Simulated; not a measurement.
# Al3Ir: from a guess to a relaxed structure

Aim: relax a trial structure of Al3Ir and see where it ends.

Program: an electronic-structure code. Level of theory: DFT PBE, scalar-relativistic, plane waves, PAW. These are calculated values, not measurements.

### 1 Starting point

Symmetry: P-6m2, No. 187, hexagonal system. Conventional cell: a = 3.984 Å, b = 3.984 Å, c = 4.993 Å, α = 90.00°, β = 90.00°, γ = 120.00°. Al (site symmetry 3m) has 1 Al at 1.90 Å as nearest neighbours. Al (site symmetry -6m2) is surrounded by 3 Ir at 2.30 Å. Ir (site symmetry -6m2) has 3 Al at 2.30 Å as nearest neighbours.

Coordinates:

```cif
data_structure
_symmetry_space_group_name_H-M 'P-6m2'
_symmetry_Int_Tables_number 187
_cell_length_a 3.9840
_cell_length_b 3.9840
_cell_length_c 4.9934
_cell_angle_alpha 90.000
_cell_angle_beta 90.000
_cell_angle_gamma 120.000
_cell_volume 68.64
loop_
_atom_site_label
_atom_site_type_symbol
_atom_site_symmetry_multiplicity
_atom_site_Wyckoff_symbol
_atom_site_fract_x
_atom_site_fract_y
_atom_site_fract_z
_atom_site_occupancy
Al1 Al 2 h 0.33333 0.66667 0.69034 1
Al2 Al 1 a 0.00000 0.00000 0.00000 1
Ir1 Ir 1 e 0.66667 0.33333 0.00000 1
```

Recipe of the guess: random cell by space group and Wyckoff sites (P-6m2, No. 187). The dimensions are guesses.

### 2 Probe: one point on a coarse mesh

Input file input.yaml:

```yaml
crystal:
  lattice:
    - [3.98401077, 0.0, 0.0]
    - [-1.99200538, 3.45025453, 0.0]
    - [0.0, 0.0, 4.99342023]
  atoms:
    - { symbol: Al, position: [0.33333333, 0.66666667, 0.69034221] }
    - { symbol: Al, position: [0.33333333, 0.66666667, 0.30965779] }
    - { symbol: Al, position: [0.0, 0.0, 0.0] }
    - { symbol: Ir, position: [0.66666667, 0.33333333, 0.0] }
basis:
  ecutwfc: 420
kpoints:
  mp_grid: { grid: [6, 6, 4] }
hamiltonian:
  xc: pbe
scf:
  occupations: { method: gaussian, width: 0.1 }
  lower_state_search: "off"
output:
  forces: true
  stress: true
  eigenvalues: true
```

Run with:

```console
> dft run input.yaml --threads 1 --pin off --max-ram 2560MiB --backend cpu --events-out ev --progress --plain --runs-dir out
```

Further runs follow: a loose first relaxation; spin check on a coarse mesh; full relaxation; second relaxation, mesh chosen anew.

Before running it: what results should come out? Wanted: conventional cell; volume; energy over the elements; gap on the mesh.

As calculated:

| quantity | value |
| --- | --- |
| symmetry at the end (tolerance 0.05 Å) | space group P-6m2 (No. 187) |
| conventional cell | a = 4.155 Å, b = 4.155 Å, c = 5.415 Å, α = 90.00°, β = 90.00°, γ = 120.00° |
| volume | 20.24 Å³/atom |
| energy over the elements | -0.21 eV/atom |
| gap on the mesh | none (metal) |

In words: The space group P-6m2 (No. 187) is kept, and the volume per atom grows by 17.9 % from the first guess. It lies below the elements, which doesn't yet make it stable: competing phases were not computed in this session. No finished test with a distortion of lower symmetry is shown, so the end may be a saddle point. Spin-orbit coupling is left out for Ir. Other magnetic orders were not searched.

Wall times with 4 atoms in the input, where recorded: PBE single point (2 runs), 2.3 to 11 s each; PBE cell relaxation (3 runs), 16 to 69 s each. They ran on one thread of AMD EPYC 7R43 (Zen 3). Each time covers all that its run computed. The hosts were shared with other jobs. The program was a development build.
